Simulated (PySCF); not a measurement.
# C₄H₁₂AlAs: NMR shifts at several levels of theory, part 2 of 2

PySCF 2.14.0. Atoms count from 0. Earlier steps stand in the parts before.

### Step 6. Shielding tensors: PBE0/def2-SVP

The job: settings as JSON, then the geometry in Å.

```
{"job": {"kind": "nmr", "xc": "PBE0", "basis": "def2-SVP", "pop": true}, "charge": 0, "multiplicity": 1}
As     2.114066     0.457209     0.964064
Al     1.215962    -1.279104    -0.799586
C     -0.697798    -0.767352    -0.879456
C     -1.027155     0.732668    -1.107857
C     -1.422255     0.845421     0.377275
C     -1.469909    -0.692268     0.465495
H      3.585909     0.393684     1.300430
H      2.036281     1.945214     0.714320
H      1.594449     0.463814     2.382560
H      1.635475    -2.571217     0.056176
H      2.195076    -0.807602    -1.981018
H     -1.161660    -1.442095    -1.622302
H     -1.893913     0.883003    -1.771979
H     -0.223361     1.398853    -1.467080
H     -2.347358     1.393562     0.613176
H     -0.623879     1.284269     0.999774
H     -1.017583    -1.159349     1.357690
H     -2.501579    -1.072435     0.387320
```

With the program's defaults for keys left out, this is: GIAO PBE0/def2-SVP NMR shielding, non-relativistic, gas phase.

The log of the run:

```text
coarse grid: 64072 points
cycle   1  E = -2636.7971048953  dE = -4.791e-01  |g| = 4.138e-01  |ddm| = 4.058e+00
cycle   2  E = -2636.7794691887  dE =  1.764e-02  |g| = 5.041e-01  |ddm| = 1.141e+00
cycle   3  E = -2636.8442669021  dE = -6.480e-02  |g| = 5.802e-02  |ddm| = 6.568e-01
cycle   4  E = -2636.8451103077  dE = -8.434e-04  |g| = 1.734e-02  |ddm| = 8.420e-02
cycle   5  E = -2636.8451603817  dE = -5.007e-05  |g| = 4.442e-03  |ddm| = 2.076e-02
cycle   6  E = -2636.8451641991  dE = -3.817e-06  |g| = 9.036e-04  |ddm| = 6.269e-03
final grid: 134264 points
cycle   7  E = -2636.8451072515  dE = -4.166e-08  |g| = 1.005e-03  |ddm| = 4.944e-03
cycle   8  E = -2636.8451071499  dE =  1.016e-07  |g| = 1.206e-03  |ddm| = 2.773e-03
cycle   9  E = -2636.8451075433  dE = -3.934e-07  |g| = 7.218e-05  |ddm| = 1.452e-03
cycle  10  E = -2636.8451075452  dE = -1.851e-09  |g| = 6.685e-06  |ddm| = 1.057e-04
cycle  11  E = -2636.8451075452  dE = -1.273e-11  |g| = 3.448e-06  |ddm| = 1.712e-05
converged SCF energy = -2636.8451075452

GIAO shielding tensors (ppm)
atom      isotropic    diamagn.    paramagn.     s11        s22        s33       span
  0 As    1898.599    2878.090    -979.491   1851.474   1911.853   1932.472     80.998
  1 Al     457.626     795.419    -337.792    429.430    442.128    501.321     71.891
  2 C      182.374     248.430     -66.056    161.231    189.158    196.734     35.502
  3 C      170.757     247.909     -77.152    157.245    168.395    186.630     29.385
  4 C      171.793     250.453     -78.660    159.675    170.389    185.316     25.641
  5 C      170.729     247.922     -77.194    157.094    168.419    186.674     29.580
  6 H       27.667      27.612       0.055     21.166     21.256     40.580     19.415
  7 H       27.630      29.648      -2.018     20.805     22.808     39.276     18.471
  8 H       27.631      29.661      -2.030     20.809     22.805     39.278     18.469
  9 H       26.994      28.914      -1.921     23.575     25.377     32.029      8.453
 10 H       26.996      28.897      -1.900     23.568     25.369     32.051      8.483
 11 H       30.243      29.934       0.309     26.605     27.757     36.367      9.762
 12 H       29.071      29.437      -0.365     26.034     26.393     34.787      8.753
 13 H       29.833      31.833      -2.000     25.512     29.025     34.963      9.450
 14 H       29.642      29.300       0.342     25.544     26.822     36.560     11.016
 15 H       30.253      34.466      -4.214     25.648     31.403     33.707      8.058
 16 H       29.815      31.746      -1.930     25.531     28.906     35.008      9.478
 17 H       29.073      29.419      -0.346     26.035     26.389     34.794      8.759
```

It took 18 s on 1 thread, shared host.

This run: δ C3 23.0, C4 21.9, C2 11.3, As0 89, H9 4.35, H6 3.70 ppm (means over like atoms).

### Step 7. NMR shieldings: PBE0/def2-TZVP

The job, as its differences from that of step 6:

```diff
@@ -1,2 +1,2 @@
-{"job": {"kind": "nmr", "xc": "PBE0", "basis": "def2-SVP", "pop": true}, "charge": 0, "multiplicity": 1}
+{"job": {"kind": "nmr", "xc": "PBE0", "basis": "def2-TZVP", "pop": true}, "charge": 0, "multiplicity": 1}
 As     2.114066     0.457209     0.964064
```

Method: GIAO PBE0/def2-TZVP NMR shielding, non-relativistic, gas phase.

The log of the run:

```text
coarse grid: 64072 points
cycle   1  E = -2637.3060688007  dE = -4.289e-01  |g| = 5.721e-01  |ddm| = 3.102e+00
cycle   2  E = -2637.2708909302  dE =  3.518e-02  |g| = 6.851e-01  |ddm| = 1.163e+00
cycle   3  E = -2637.3672753812  dE = -9.638e-02  |g| = 9.464e-02  |ddm| = 7.626e-01
cycle   4  E = -2637.3692969027  dE = -2.022e-03  |g| = 2.641e-02  |ddm| = 9.553e-02
cycle   5  E = -2637.3694084650  dE = -1.116e-04  |g| = 6.206e-03  |ddm| = 2.718e-02
cycle   6  E = -2637.3694156447  dE = -7.180e-06  |g| = 1.135e-03  |ddm| = 6.787e-03
final grid: 134264 points
cycle   7  E = -2637.3694098037  dE = -1.367e-07  |g| = 1.226e-03  |ddm| = 1.065e-02
cycle   8  E = -2637.3694096716  dE =  1.321e-07  |g| = 1.464e-03  |ddm| = 2.985e-03
cycle   9  E = -2637.3694102399  dE = -5.684e-07  |g| = 1.139e-04  |ddm| = 1.446e-03
cycle  10  E = -2637.3694102436  dE = -3.690e-09  |g| = 1.374e-05  |ddm| = 1.235e-04
cycle  11  E = -2637.3694102437  dE = -3.593e-11  |g| = 6.428e-06  |ddm| = 3.480e-05
converged SCF energy = -2637.3694102437

GIAO shielding tensors (ppm)
atom      isotropic    diamagn.    paramagn.     s11        s22        s33       span
  0 As    1807.586    2877.409   -1069.823   1784.502   1806.749   1831.506     47.005
  1 Al     418.203     797.943    -379.740    380.420    403.220    470.970     90.550
  2 C      171.655     237.539     -65.884    149.805    178.989    186.170     36.365
  3 C      160.609     243.956     -83.346    146.786    157.599    177.443     30.657
  4 C      161.867     245.937     -84.069    149.146    160.156    176.300     27.155
  5 C      160.594     243.930     -83.336    146.618    157.679    177.484     30.866
  6 H       27.660      27.192       0.468     21.196     21.379     40.405     19.209
  7 H       27.614      28.684      -1.070     20.871     22.794     39.177     18.306
  8 H       27.615      28.698      -1.084     20.876     22.791     39.177     18.302
  9 H       26.989      28.739      -1.750     23.738     25.309     31.921      8.183
 10 H       26.992      28.719      -1.728     23.728     25.302     31.945      8.217
 11 H       30.116      29.446       0.670     26.912     27.777     35.659      8.747
 12 H       28.877      29.922      -1.045     25.893     26.576     34.162      8.269
 13 H       29.696      31.398      -1.701     25.684     28.904     34.502      8.817
 14 H       29.481      30.473      -0.992     25.622     26.847     35.974     10.351
 15 H       29.991      32.996      -3.005     25.769     31.055     33.147      7.378
 16 H       29.682      31.320      -1.638     25.708     28.796     34.542      8.834
 17 H       28.880      29.899      -1.018     25.888     26.578     34.175      8.287
```

It took 43 s on 1 thread, shared host.

This run: δ C3 26.1, C4 24.8, C2 15.0, As0 128, H9 4.49, H6 3.85 ppm (means over like atoms).

### Step 8. Nuclear shieldings: PBE0/cc-pVDZ

The job, as its differences from that of step 7:

```diff
@@ -1,2 +1,2 @@
-{"job": {"kind": "nmr", "xc": "PBE0", "basis": "def2-TZVP", "pop": true}, "charge": 0, "multiplicity": 1}
+{"job": {"kind": "nmr", "xc": "PBE0", "basis": "cc-pVDZ", "pop": true}, "charge": 0, "multiplicity": 1}
 As     2.114066     0.457209     0.964064
```

Level: GIAO PBE0/cc-pVDZ NMR shielding, non-relativistic, gas phase.

The log of the run:

```text
coarse grid: 64072 points
cycle   1  E = -2637.2336277612  dE = -3.716e-01  |g| = 3.905e-01  |ddm| = 7.393e+00
cycle   2  E = -2637.2105351841  dE =  2.309e-02  |g| = 5.067e-01  |ddm| = 1.799e+00
cycle   3  E = -2637.2818346639  dE = -7.130e-02  |g| = 4.653e-02  |ddm| = 9.316e-01
cycle   4  E = -2637.2824719598  dE = -6.373e-04  |g| = 1.177e-02  |ddm| = 1.207e-01
cycle   5  E = -2637.2825146764  dE = -4.272e-05  |g| = 4.384e-03  |ddm| = 3.432e-02
cycle   6  E = -2637.2825195829  dE = -4.906e-06  |g| = 1.058e-03  |ddm| = 8.559e-03
final grid: 134264 points
cycle   7  E = -2637.2824999040  dE =  4.084e-08  |g| = 1.266e-03  |ddm| = 6.267e-03
cycle   8  E = -2637.2824996644  dE =  2.396e-07  |g| = 1.601e-03  |ddm| = 5.156e-03
cycle   9  E = -2637.2825003462  dE = -6.818e-07  |g| = 6.380e-05  |ddm| = 2.735e-03
cycle  10  E = -2637.2825003477  dE = -1.463e-09  |g| = 6.736e-06  |ddm| = 2.029e-04
cycle  11  E = -2637.2825003477  dE = -1.637e-11  |g| = 4.470e-06  |ddm| = 2.079e-05
converged SCF energy = -2637.2825003477

GIAO shielding tensors (ppm)
atom      isotropic    diamagn.    paramagn.     s11        s22        s33       span
  0 As    1922.202    2876.129    -953.927   1896.184   1927.555   1942.868     46.684
  1 Al     474.253     798.876    -324.624    450.116    453.924    518.718     68.602
  2 C      180.091     240.647     -60.556    158.269    186.264    195.739     37.470
  3 C      170.013     246.326     -76.313    155.505    167.275    187.259     31.754
  4 C      171.353     247.574     -76.221    158.282    169.444    186.335     28.053
  5 C      169.989     246.330     -76.341    155.304    167.358    187.304     32.000
  6 H       27.663      27.576       0.087     21.106     21.251     40.632     19.526
  7 H       27.629      29.407      -1.778     20.785     22.746     39.357     18.572
  8 H       27.630      29.421      -1.792     20.790     22.742     39.358     18.568
  9 H       26.935      29.269      -2.334     23.483     25.215     32.107      8.624
 10 H       26.938      29.243      -2.305     23.476     25.206     32.130      8.654
 11 H       29.967      29.284       0.683     26.567     27.693     35.642      9.075
 12 H       28.803      29.075      -0.271     25.830     26.371     34.209      8.379
 13 H       29.551      31.730      -2.179     25.391     28.820     34.442      9.051
 14 H       29.401      29.375       0.026     25.436     26.722     36.046     10.610
 15 H       29.952      33.837      -3.885     25.518     31.203     33.135      7.617
 16 H       29.535      31.657      -2.122     25.415     28.706     34.485      9.071
 17 H       28.807      29.057      -0.250     25.828     26.374     34.220      8.392
```

It took 21 s on 1 thread, shared host.

Key values: δ C3 26.8, C4 25.4, C2 16.7, As0 98, H9 4.35, H6 3.65 ppm (means over like atoms).

### Step 9. Comparing the runs: NMR shifts

Shifts (ppm) of some atoms, chosen among heavy atoms and hydrogens apart, means over like atoms, with basis size and wall time:

```csv
run,C3,C4,C2,H6,H9,As0,Al1,functions,time
PBE0/STO-3G,30.7,29.1,20.4,1.78,1.62,-40,34.8,59,5.4 s
PBE0/6-31G,27.1,25.0,16.9,3.51,4.98,63,78.5,100,10 s
PBE0/6-31G*,25.8,24.7,14.1,3.73,4.77,117,71.9,130,14 s
PBE0/def2-SVP,23.0,21.9,11.3,3.70,4.35,89,58.5,166,18 s
PBE0/def2-TZVP,26.1,24.8,15.0,3.85,4.49,128,70.2,281,43 s
PBE0/cc-pVDZ,26.8,25.4,16.7,3.65,4.35,98,64.3,161,21 s
```

### Step 10. Outcome

This closing draws on all 2 parts.

| quantity | value |
| --- | --- |
| point group | Cs |
| rotational constants (main isotopes) | 2.62, 1.08, 0.89 GHz |
| 13C shifts against TMS (PBE0/STO-3G, means over atoms taken as alike) | 30.7, 29.1, 20.4 ppm |
| 1H shifts against TMS (PBE0/STO-3G, means over atoms taken as alike) | 1.78, 1.62, 1.40, 0.93, 0.57, 0.53, 0.21 ppm |
| 75As shifts against AsH3 (PBE0/STO-3G) | -40 ppm |
| 27Al shifts against AlH4- (PBE0/STO-3G) | 34.8 ppm |
| range of the shift of As0 | -40 to 128 ppm |
| property runs in this session | 6, of which 0 failed and 1 gave unsound results |

Single values in the summary come from the first run of each kind that ended normally (PBE0/STO-3G), which need not be the best level. A minimal basis gives no usable values, so read them as a test of settings alone. The optimisation took 16 steps and gained 0.380 eV; among the close pairs (by a distance rule), Al1–H9 changed most, from 1.565 to 1.606 Å. In ppm, As0 moves most: its shift spreads over 167 ppm, from -40 (PBE0/STO-3G) to 128 (PBE0/def2-TZVP). A minimal basis is unusable for shieldings, so that end is no result. Spin-orbit coupling is left out, which matters for shieldings and couplings at and beside the heavy atoms.
